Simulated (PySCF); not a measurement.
# C₃H₅AlF₂: core binding energies at several levels of theory

Aim: compute the core binding energies of C₃H₅AlF₂ (`F/C=C(/F)[CH2][AlH2]`) at several levels, and see how far they spread and what each costs.

Computed with PySCF 2.14.0, with density-fitted response routines of our own, on a single molecule in the gas phase. Atoms count from 0, in the outputs and in this text.

## (1) The molecule as given

11 atoms, charge 0, multiplicity 1; geometry from: GFN2-xTB. The atoms were then displaced at random by about 0.01 Å, so the start is not that level's minimum.

Bonds of the start (Å): F0–C1 1.41, C1–C2 1.33, C2–F3 1.30, C2–C4 1.49, C4–Al5 2.07, C1–H6 1.06, C4–H7 1.10, C4–H8 1.06, Al5–H9 1.55, Al5–H10 1.54.

## (2) Geometry optimisation at PBE0-D3(BJ)/def2-SVP

What the job is given:

```
{"job": {"xc": "PBE0", "basis": "def2-SVP", "d3": "d3bj", "grid": 1, "shake": 0.01, "kind": "geom"}, "charge": 0, "multiplicity": 1}
F      0.060800     1.160750     1.082430
C     -1.153190     0.733000     0.507920
C     -1.054390    -0.398390    -0.186370
F     -2.089470    -0.862150    -0.813810
C      0.242240    -1.119940    -0.325010
Al     1.470670     0.529760    -0.126250
H     -1.990280     1.355500     0.713580
H      0.411490    -1.734580     0.574610
H      0.172620    -1.801130    -1.137250
H      2.635530     0.490560     0.895650
H      1.332100     1.620800    -1.201170
```

On the command line:

```console
$ OMP_NUM_THREADS=1 python probes_run.py task.json out
```

One launch serves the whole session: the jobs run in the order shown.

Standard output:

```text
step   0  E = -558.63263303  max force = 0.032607
step   1  E = -558.64058644  max force = 0.007048
step   2  E = -558.64132064  max force = 0.003927
step   3  E = -558.64196188  max force = 0.006747
step   4  E = -558.64253937  max force = 0.005247
step   5  E = -558.64384675  max force = 0.004608
step   6  E = -558.64419420  max force = 0.003141
step   7  E = -558.64457793  max force = 0.002211
step   8  E = -558.64468702  max force = 0.001528
step   9  E = -558.64478969  max force = 0.001136
step  10  E = -558.64481373  max force = 0.000821
step  11  E = -558.64482155  max force = 0.000523
step  12  E = -558.64482565  max force = 0.000404
optimisation converged
```

It took 60 s on 1 thread of Arm Neoverse V2, shared host; peak memory 0.48 GiB.

Relaxation path:

```csv
step,energy from step 0 (eV),largest force component (eV/Å)
0,0.0000,1.6767
1,-0.2164,0.3624
2,-0.2364,0.2019
3,-0.2539,0.3469
4,-0.2696,0.2698
5,-0.3051,0.2370
6,-0.3146,0.1615
7,-0.3250,0.1137
8,-0.3280,0.0786
9,-0.3308,0.0584
10,-0.3315,0.0422
11,-0.3317,0.0269
12,-0.3318,0.0208
```

Distances of close pairs at the start and the end, largest changes first:

```csv
bond,before (Å),after (Å),change (Å)
F0–Al5,1.961,2.105,+0.144
C4–Al5,2.066,2.006,-0.060
Al5–H10,1.538,1.591,+0.053
C4–H8,1.062,1.104,+0.042
Al5–H9,1.550,1.590,+0.040
C2–F3,1.296,1.333,+0.036
C1–H6,1.063,1.087,+0.024
F0–C1,1.410,1.387,-0.023
```

The final coordinates are the input of the step that follows.

```csv
at the end point,value
point group (found at 0.08 Å tolerance),C1
"rotational constants (GHz, main isotopes)","5.249, 2.147, 1.577"
dipole moment (D),1.43
```

## (3) Core-electron binding energies: SCAN, X2C

What the job is given:

```
{"job": {"kind": "xps"}, "charge": 0, "multiplicity": 1}
F     -0.091138     1.514684     0.678552
C     -1.249241     0.767784     0.524764
C     -1.094387    -0.448077    -0.001010
F     -2.187923    -1.191191    -0.167702
C      0.216464    -0.994466    -0.397231
Al     1.558963     0.467361    -0.103785
H     -2.139109     1.291506     0.863854
H      0.428512    -1.894629     0.206379
H      0.167181    -1.318895    -1.451436
H      2.492386     0.395133     1.181155
H      1.933194     1.382977    -1.349629
```

Method: delta-SCF UKS SCAN, pcX-2 on the ionised atom, pcseg-1 elsewhere, spin-free X2C.

Standard output:

```text
ground state, core basis on atom 0 (F), 144 functions
  cycle   1  E = -559.81780308  |g| = 6.09e-01
  cycle   2  E = -559.74641712  |g| = 8.78e-01
  cycle   3  E = -559.88255968  |g| = 1.55e-01
  cycle   4  E = -559.88690993  |g| = 6.16e-02
  cycle   5  E = -559.88778817  |g| = 2.14e-02
  cycle   6  E = -559.88787649  |g| = 8.44e-03
  cycle   7  E = -559.88789331  |g| = 1.16e-03
  cycle   8  E = -559.88789294  |g| = 6.83e-04
  cycle   9  E = -559.88789409  |g| = 2.30e-04
  E(ground) = -559.91754895 Eh
hole in F 1s of atom 0
  cycle   1  E = -533.45287225  |g| = 2.59e+00
  cycle   2  E = -531.54591613  |g| = 2.61e+00
  cycle   3  E = -532.27867099  |g| = 1.33e+00
  cycle   4  E = -534.15082006  |g| = 6.32e-01
  cycle   5  E = -534.32076085  |g| = 2.54e-01
  cycle   6  E = -534.34521219  |g| = 1.38e-01
  cycle   7  E = -534.35384494  |g| = 5.11e-02
  cycle   8  E = -534.35487944  |g| = 1.84e-02
  cycle   9  E = -534.35501104  |g| = 5.86e-03
  cycle  10  E = -534.35502639  |g| = 3.09e-03
  cycle  11  E = -534.35503127  |g| = 4.97e-04
  E(ion) = -534.39185959 Eh   <S^2> = 0.7573   hole on atom = 1.000   binding energy = 694.589 eV
ground state, core basis on atom 1 (C), 144 functions
  cycle   1  E = -559.84726312  |g| = 1.11e-01
  cycle   2  E = -559.84370242  |g| = 1.73e-01
  cycle   3  E = -559.84851128  |g| = 2.42e-02
  cycle   4  E = -559.84852997  |g| = 2.13e-02
  cycle   5  E = -559.84864562  |g| = 1.74e-03
  cycle   6  E = -559.84864785  |g| = 3.47e-04
  E(ground) = -559.87679104 Eh
hole in C 1s of atom 1
  cycle   1  E = -548.50309706  |g| = 1.50e+00
  cycle   2  E = -545.51792098  |g| = 2.60e+00
  cycle   3  E = -548.73028769  |g| = 8.98e-01
  cycle   4  E = -548.98494841  |g| = 4.85e-01
  cycle   5  E = -549.06466229  |g| = 1.41e-01
  cycle   6  E = -549.07104196  |g| = 4.74e-02
  cycle   7  E = -549.07222445  |g| = 1.31e-02
  cycle   8  E = -549.07231372  |g| = 3.93e-03
  cycle   9  E = -549.07232176  |g| = 3.16e-03
  cycle  10  E = -549.07232696  |g| = 1.32e-03
  cycle  11  E = -549.07232702  |g| = 6.71e-04
  cycle  12  E = -549.07232694  |g| = 2.81e-04
  E(ion) = -549.10189906 Eh   <S^2> = 0.7797   hole on atom = 1.000   binding energy = 293.200 eV
ground state, core basis on atom 2 (C), 144 functions
  cycle   1  E = -559.85099965  |g| = 6.04e-02
  cycle   2  E = -559.85069810  |g| = 4.35e-02
  cycle   3  E = -559.85068380  |g| = 4.37e-02
  cycle   4  E = -559.85111542  |g| = 6.51e-03
  cycle   5  E = -559.85112591  |g| = 1.41e-03
  cycle   6  E = -559.85112837  |g| = 3.77e-04
  E(ground) = -559.87919409 Eh
hole in C 1s of atom 2
  cycle   1  E = -548.49040554  |g| = 1.51e+00
  cycle   2  E = -542.82558680  |g| = 3.05e+00
  cycle   3  E = -548.66534035  |g| = 8.76e-01
  cycle   4  E = -548.95341548  |g| = 5.43e-01
  cycle   5  E = -549.04846687  |g| = 1.59e-01
  cycle   6  E = -549.05275509  |g| = 9.83e-02
  cycle   7  E = -549.05755065  |g| = 2.19e-02
  cycle   8  E = -549.05790883  |g| = 9.77e-03
  cycle   9  E = -549.05805519  |g| = 6.41e-03
  cycle  10  E = -549.05817267  |g| = 4.02e-03
  cycle  11  E = -549.05823461  |g| = 1.85e-03
  cycle  12  E = -549.05823913  |g| = 1.01e-03
  cycle  13  E = -549.05824042  |g| = 7.31e-04
  cycle  14  E = -549.05824112  |g| = 1.66e-04
  E(ion) = -549.08725451 Eh   <S^2> = 0.8525   hole on atom = 1.000   binding energy = 293.664 eV
ground state, core basis on atom 3 (F), 144 functions
  cycle   1  E = -559.88930904  |g| = 1.21e-01
  cycle   2  E = -559.88806516  |g| = 9.58e-02
  cycle   3  E = -559.88844817  |g| = 8.03e-02
  cycle   4  E = -559.88961540  |g| = 1.38e-02
  cycle   5  E = -559.88966470  |g| = 8.45e-04
  cycle   6  E = -559.88966355  |g| = 3.52e-04
  E(ground) = -559.91928859 Eh
hole in F 1s of atom 3
  cycle   1  E = -533.50181354  |g| = 2.58e+00
  cycle   2  E = -531.54115650  |g| = 2.65e+00
  cycle   3  E = -533.53353236  |g| = 1.17e+00
  cycle   4  E = -534.26867335  |g| = 5.29e-01
  cycle   5  E = -534.36877054  |g| = 2.49e-01
  cycle   6  E = -534.39719818  |g| = 7.71e-02
  cycle   7  E = -534.40019266  |g| = 1.40e-02
  cycle   8  E = -534.40028287  |g| = 6.46e-03
  cycle   9  E = -534.40030398  |g| = 1.82e-03
  cycle  10  E = -534.40030783  |g| = 1.04e-03
  cycle  11  E = -534.40030910  |g| = 6.89e-04
  cycle  12  E = -534.40031029  |g| = 4.49e-04
  E(ion) = -534.43644645 Eh   <S^2> = 0.7582   hole on atom = 1.000   binding energy = 693.423 eV
ground state, core basis on atom 4 (C), 144 functions
  cycle   1  E = -559.84438685  |g| = 9.61e-02
  cycle   2  E = -559.84207628  |g| = 1.41e-01
  cycle   3  E = -559.84521278  |g| = 2.46e-02
  cycle   4  E = -559.84525520  |g| = 1.79e-02
  cycle   5  E = -559.84533870  |g| = 2.37e-03
  cycle   6  E = -559.84534184  |g| = 4.39e-04
  E(ground) = -559.87311081 Eh
hole in C 1s of atom 4
  cycle   1  E = -548.60252314  |g| = 1.51e+00
  cycle   2  E = -547.88412999  |g| = 1.84e+00
  cycle   3  E = -549.08953437  |g| = 4.31e-01
  cycle   4  E = -549.11807402  |g| = 3.36e-01
  cycle   5  E = -549.17067940  |g| = 8.16e-02
  cycle   6  E = -549.17297100  |g| = 4.39e-02
  cycle   7  E = -549.17364182  |g| = 9.49e-03
  cycle   8  E = -549.17368134  |g| = 3.71e-03
  cycle   9  E = -549.17369191  |g| = 1.67e-03
  cycle  10  E = -549.17369396  |g| = 1.36e-03
  cycle  11  E = -549.17369765  |g| = 6.46e-04
  cycle  12  E = -549.17369880  |g| = 4.02e-04
  E(ion) = -549.20145719 Eh   <S^2> = 0.7677   hole on atom = 1.000   binding energy = 290.390 eV
ground state, core basis on atom 5 (Al), 155 functions
  cycle   1  E = -559.91235906  |g| = 2.41e-01
  cycle   2  E = -559.91244186  |g| = 4.11e-02
  cycle   3  E = -559.91239804  |g| = 3.20e-02
  cycle   4  E = -559.91250396  |g| = 1.69e-02
  cycle   5  E = -559.91257748  |g| = 2.26e-03
  cycle   6  E = -559.91257734  |g| = 2.95e-04
  E(ground) = -559.90406002 Eh
hole in Al 1s of atom 5
  cycle   1  E = -501.33187472  |g| = 3.97e+00
  cycle   2  E = -500.42126995  |g| = 2.28e+00
  cycle   3  E = -497.41876649  |g| = 2.51e+00
  cycle   4  E = -502.21407827  |g| = 4.46e-01
  cycle   5  E = -502.28383077  |g| = 3.15e-01
  cycle   6  E = -502.32336094  |g| = 1.15e-01
  cycle   7  E = -502.32836570  |g| = 3.98e-02
  cycle   8  E = -502.32878277  |g| = 3.02e-02
  cycle   9  E = -502.32920292  |g| = 6.50e-03
  cycle  10  E = -502.32922220  |g| = 2.02e-03
  cycle  11  E = -502.32922313  |g| = 6.76e-04
  cycle  12  E = -502.32922491  |g| = 3.21e-04
  E(ion) = -502.32472790 Eh   <S^2> = 0.7520   hole on atom = 1.000   binding energy = 1566.813 eV
hole in Al 2p of atom 5
  cycle   1  E = -556.66737167  |g| = 1.07e+00
  cycle   2  E = -555.52353414  |g| = 1.36e+00
  cycle   3  E = -556.66966256  |g| = 7.08e-01
  cycle   4  E = -556.91349619  |g| = 1.93e-01
  cycle   5  E = -556.92800044  |g| = 1.77e-01
  cycle   6  E = -556.93805711  |g| = 4.44e-02
  cycle   7  E = -556.93870439  |g| = 2.77e-02
  cycle   8  E = -556.93911289  |g| = 7.19e-03
  cycle   9  E = -556.93913701  |g| = 2.14e-03
  cycle  10  E = -556.93913805  |g| = 8.00e-04
  cycle  11  E = -556.93913917  |g| = 3.40e-04
  E(ion) = -556.93828627 Eh   <S^2> = 0.7510   hole on atom = 1.003   binding energy = 80.703 eV
  2p3/2 = 80.240 eV   2p1/2 = 80.807 eV
```

It took 43 s on 1 thread of Arm Neoverse V2, shared host; peak memory 0.5 GiB.

The holes in one table. −ε is the ground-state orbital energy:

```csv
hole,stands for,environment,ΔSCF (eV; 2p as the shell's mean),−ε (eV),⟨S²⟩
F1s on F0,F0,vinylic fluorine,694.59,668.9,0.757
C1s on C1,C1,alkene CH bonded to F,293.20,276.4,0.780
C1s on C2,C2,fully substituted alkene carbon bonded to F,293.66 (doubtful),276.8,0.852
F1s on F3,F3,vinylic fluorine,693.42,667.7,0.758
C1s on C4,C4,allylic sp3 CH2 bonded to Al,290.39,273.6,0.768
Al1s on Al5,Al5,"aluminium bonded to C, 2 H",1566.81,1518.0,0.752
Al2p on Al5,Al5,"aluminium bonded to C, 2 H",80.43,70.5,0.751
```

Doubtful: the ion did not converge, its hole moved, or its ⟨S²⟩ is well above 0.75.

With the spin-orbit splitting: Al5 2p3/2 80.24, 2p1/2 80.81 eV. The table gives each 2p level as the mean over the whole 2p shell (two parts 2p3/2, one part 2p1/2), which differs a little from the single hole in the log.

## (4) Core-electron binding energies: B3LYP, X2C

Settings changed since step 3:

```diff
@@ -1,2 +1,2 @@
-{"job": {"kind": "xps"}, "charge": 0, "multiplicity": 1}
+{"job": {"kind": "xps", "xc": "B3LYP"}, "charge": 0, "multiplicity": 1}
 F     -0.091138     1.514684     0.678552
```

With the program's defaults for keys left out, this is: delta-SCF UKS B3LYP, pcX-2 on the ionised atom, pcseg-1 elsewhere, spin-free X2C.

Standard output:

```text
ground state, core basis on atom 0 (F), 144 functions
  cycle   1  E = -559.97210258  |g| = 5.82e-01
  cycle   2  E = -559.92289969  |g| = 8.04e-01
  cycle   3  E = -560.03288680  |g| = 1.00e-01
  cycle   4  E = -560.03450120  |g| = 4.05e-02
  cycle   5  E = -560.03487880  |g| = 8.29e-03
  cycle   6  E = -560.03488776  |g| = 5.82e-03
  cycle   7  E = -560.03489584  |g| = 3.51e-04
  E(ground) = -560.03464371 Eh
hole in F 1s of atom 0
  cycle   1  E = -533.61173267  |g| = 2.60e+00
  cycle   2  E = -532.77767439  |g| = 2.44e+00
  cycle   3  E = -534.17186117  |g| = 7.98e-01
  cycle   4  E = -534.42105539  |g| = 4.67e-01
  cycle   5  E = -534.51758296  |g| = 1.07e-01
  cycle   6  E = -534.52146671  |g| = 4.65e-02
  cycle   7  E = -534.52215346  |g| = 1.50e-02
  cycle   8  E = -534.52225020  |g| = 3.60e-03
  cycle   9  E = -534.52225839  |g| = 8.98e-04
  cycle  10  E = -534.52225836  |g| = 6.08e-04
  cycle  11  E = -534.52225931  |g| = 1.26e-04
  E(ion) = -534.52193095 Eh   <S^2> = 0.7549   hole on atom = 1.000   binding energy = 694.236 eV
ground state, core basis on atom 1 (C), 144 functions
  cycle   1  E = -559.98949560  |g| = 8.56e-02
  cycle   2  E = -559.98815965  |g| = 1.19e-01
  cycle   3  E = -559.99037248  |g| = 9.68e-03
  cycle   4  E = -559.99038672  |g| = 2.91e-03
  cycle   5  E = -559.99038752  |g| = 8.73e-04
  cycle   6  E = -559.99038822  |g| = 1.70e-04
  E(ground) = -559.98994829 Eh
hole in C 1s of atom 1
  cycle   1  E = -548.64764231  |g| = 1.51e+00
  cycle   2  E = -545.86299517  |g| = 2.55e+00
  cycle   3  E = -548.94028597  |g| = 7.99e-01
  cycle   4  E = -549.14927966  |g| = 4.05e-01
  cycle   5  E = -549.20682784  |g| = 1.07e-01
  cycle   6  E = -549.21065768  |g| = 2.20e-02
  cycle   7  E = -549.21088740  |g| = 7.93e-03
  cycle   8  E = -549.21091884  |g| = 2.15e-03
  cycle   9  E = -549.21092153  |g| = 1.55e-03
  cycle  10  E = -549.21092366  |g| = 5.46e-04
  cycle  11  E = -549.21092371  |g| = 1.68e-04
  E(ion) = -549.21056104 Eh   <S^2> = 0.7656   hole on atom = 1.000   binding energy = 293.322 eV
ground state, core basis on atom 2 (C), 144 functions
  cycle   1  E = -559.99230387  |g| = 5.02e-02
  cycle   2  E = -559.99196191  |g| = 4.96e-02
  cycle   3  E = -559.99239814  |g| = 2.00e-02
  cycle   4  E = -559.99248626  |g| = 5.63e-03
  cycle   5  E = -559.99249194  |g| = 4.90e-04
  E(ground) = -559.99214939 Eh
hole in C 1s of atom 2
  cycle   1  E = -548.63623422  |g| = 1.52e+00
  cycle   2  E = -545.22031992  |g| = 2.76e+00
  cycle   3  E = -548.73579159  |g| = 1.02e+00
  cycle   4  E = -549.11119378  |g| = 4.69e-01
  cycle   5  E = -549.19314222  |g| = 7.76e-02
  cycle   6  E = -549.19458353  |g| = 5.77e-02
  cycle   7  E = -549.19571326  |g| = 7.99e-03
  cycle   8  E = -549.19578594  |g| = 3.59e-03
  cycle   9  E = -549.19582627  |g| = 2.60e-03
  cycle  10  E = -549.19584672  |g| = 1.66e-03
  cycle  11  E = -549.19585636  |g| = 6.16e-04
  cycle  12  E = -549.19585638  |g| = 1.97e-04
  E(ion) = -549.19557994 Eh   <S^2> = 0.7866   hole on atom = 1.000   binding energy = 293.790 eV
ground state, core basis on atom 3 (F), 144 functions
  cycle   1  E = -560.03645893  |g| = 8.55e-02
  cycle   2  E = -560.03609247  |g| = 6.44e-02
  cycle   3  E = -560.03646804  |g| = 3.94e-02
  cycle   4  E = -560.03668755  |g| = 3.15e-03
  cycle   5  E = -560.03668936  |g| = 9.63e-04
  cycle   6  E = -560.03668865  |g| = 1.75e-04
  E(ground) = -560.03641074 Eh
hole in F 1s of atom 3
  cycle   1  E = -533.65856336  |g| = 2.60e+00
  cycle   2  E = -531.79731914  |g| = 2.63e+00
  cycle   3  E = -533.88137476  |g| = 1.06e+00
  cycle   4  E = -534.47557072  |g| = 4.51e-01
  cycle   5  E = -534.54880773  |g| = 1.84e-01
  cycle   6  E = -534.56382340  |g| = 5.33e-02
  cycle   7  E = -534.56514044  |g| = 8.09e-03
  cycle   8  E = -534.56516992  |g| = 3.31e-03
  cycle   9  E = -534.56517520  |g| = 5.87e-04
  cycle  10  E = -534.56517526  |g| = 1.93e-04
  E(ion) = -534.56485352 Eh   <S^2> = 0.7553   hole on atom = 1.000   binding energy = 693.116 eV
ground state, core basis on atom 4 (C), 144 functions
  cycle   1  E = -559.98642764  |g| = 6.41e-02
  cycle   2  E = -559.98579201  |g| = 7.98e-02
  cycle   3  E = -559.98680999  |g| = 1.25e-02
  cycle   4  E = -559.98683553  |g| = 2.78e-03
  cycle   5  E = -559.98683773  |g| = 6.34e-04
  cycle   6  E = -559.98683626  |g| = 1.25e-04
  E(ground) = -559.98648634 Eh
hole in C 1s of atom 4
  cycle   1  E = -548.74977985  |g| = 1.52e+00
  cycle   2  E = -548.20759617  |g| = 1.75e+00
  cycle   3  E = -549.26845438  |g| = 3.25e-01
  cycle   4  E = -549.29274143  |g| = 2.16e-01
  cycle   5  E = -549.31283569  |g| = 3.97e-02
  cycle   6  E = -549.31345238  |g| = 1.74e-02
  cycle   7  E = -549.31356396  |g| = 4.17e-03
  cycle   8  E = -549.31357065  |g| = 1.20e-03
  cycle   9  E = -549.31357266  |g| = 4.56e-04
  E(ion) = -549.31324822 Eh   <S^2> = 0.7593   hole on atom = 1.000   binding energy = 290.434 eV
ground state, core basis on atom 5 (Al), 155 functions
  cycle   1  E = -560.02779753  |g| = 1.38e-01
  cycle   2  E = -560.02784769  |g| = 3.43e-02
  cycle   3  E = -560.02782898  |g| = 2.70e-02
  cycle   4  E = -560.02795849  |g| = 1.06e-02
  cycle   5  E = -560.02798459  |g| = 1.44e-03
  cycle   6  E = -560.02798588  |g| = 2.10e-04
  E(ground) = -560.02782257 Eh
hole in Al 1s of atom 5
  cycle   1  E = -501.47562753  |g| = 4.02e+00
  cycle   2  E = -500.63761105  |g| = 2.24e+00
  cycle   3  E = -499.14036381  |g| = 1.90e+00
  cycle   4  E = -502.40790889  |g| = 3.91e-01
  cycle   5  E = -502.46290581  |g| = 2.51e-01
  cycle   6  E = -502.48511984  |g| = 9.39e-02
  cycle   7  E = -502.48853604  |g| = 1.98e-02
  cycle   8  E = -502.48870290  |g| = 9.53e-03
  cycle   9  E = -502.48874278  |g| = 1.68e-03
  cycle  10  E = -502.48874402  |g| = 7.28e-04
  cycle  11  E = -502.48874420  |g| = 1.77e-04
  E(ion) = -502.48857444 Eh   <S^2> = 0.7517   hole on atom = 1.000   binding energy = 1565.723 eV
hole in Al 2p of atom 5
  cycle   1  E = -556.79216109  |g| = 1.08e+00
  cycle   2  E = -556.89521895  |g| = 7.58e-01
  cycle   3  E = -557.05488224  |g| = 1.27e-01
  cycle   4  E = -557.05978114  |g| = 8.04e-02
  cycle   5  E = -557.06207825  |g| = 2.72e-02
  cycle   6  E = -557.06243074  |g| = 7.43e-03
  cycle   7  E = -557.06245548  |g| = 1.54e-03
  cycle   8  E = -557.06245628  |g| = 5.57e-04
  cycle   9  E = -557.06245557  |g| = 1.31e-04
  E(ion) = -557.06228654 Eh   <S^2> = 0.7510   hole on atom = 1.003   binding energy = 80.696 eV
  2p3/2 = 80.402 eV   2p1/2 = 80.860 eV
```

Run time: 51 s. Hardware: 1 thread of Arm Neoverse V2, shared host; peak memory 0.63 GiB.

The holes in one table. −ε is the ground-state orbital energy:

```csv
hole,stands for,environment,ΔSCF (eV; 2p as the shell's mean),−ε (eV),⟨S²⟩
F1s on F0,F0,vinylic fluorine,694.24,674.3,0.755
C1s on C1,C1,alkene CH bonded to F,293.32,279.7,0.766
C1s on C2,C2,fully substituted alkene carbon bonded to F,293.79,280.1,0.787
F1s on F3,F3,vinylic fluorine,693.12,673.1,0.755
C1s on C4,C4,allylic sp3 CH2 bonded to Al,290.43,276.9,0.759
Al1s on Al5,Al5,"aluminium bonded to C, 2 H",1565.72,1527.1,0.752
Al2p on Al5,Al5,"aluminium bonded to C, 2 H",80.55,72.7,0.751
```

With the spin-orbit splitting: Al5 2p3/2 80.40, 2p1/2 80.86 eV. The table gives each 2p level as the mean over the whole 2p shell (two parts 2p3/2, one part 2p1/2), which differs a little from the single hole in the log.

(Part 1 of 4 ends here.)
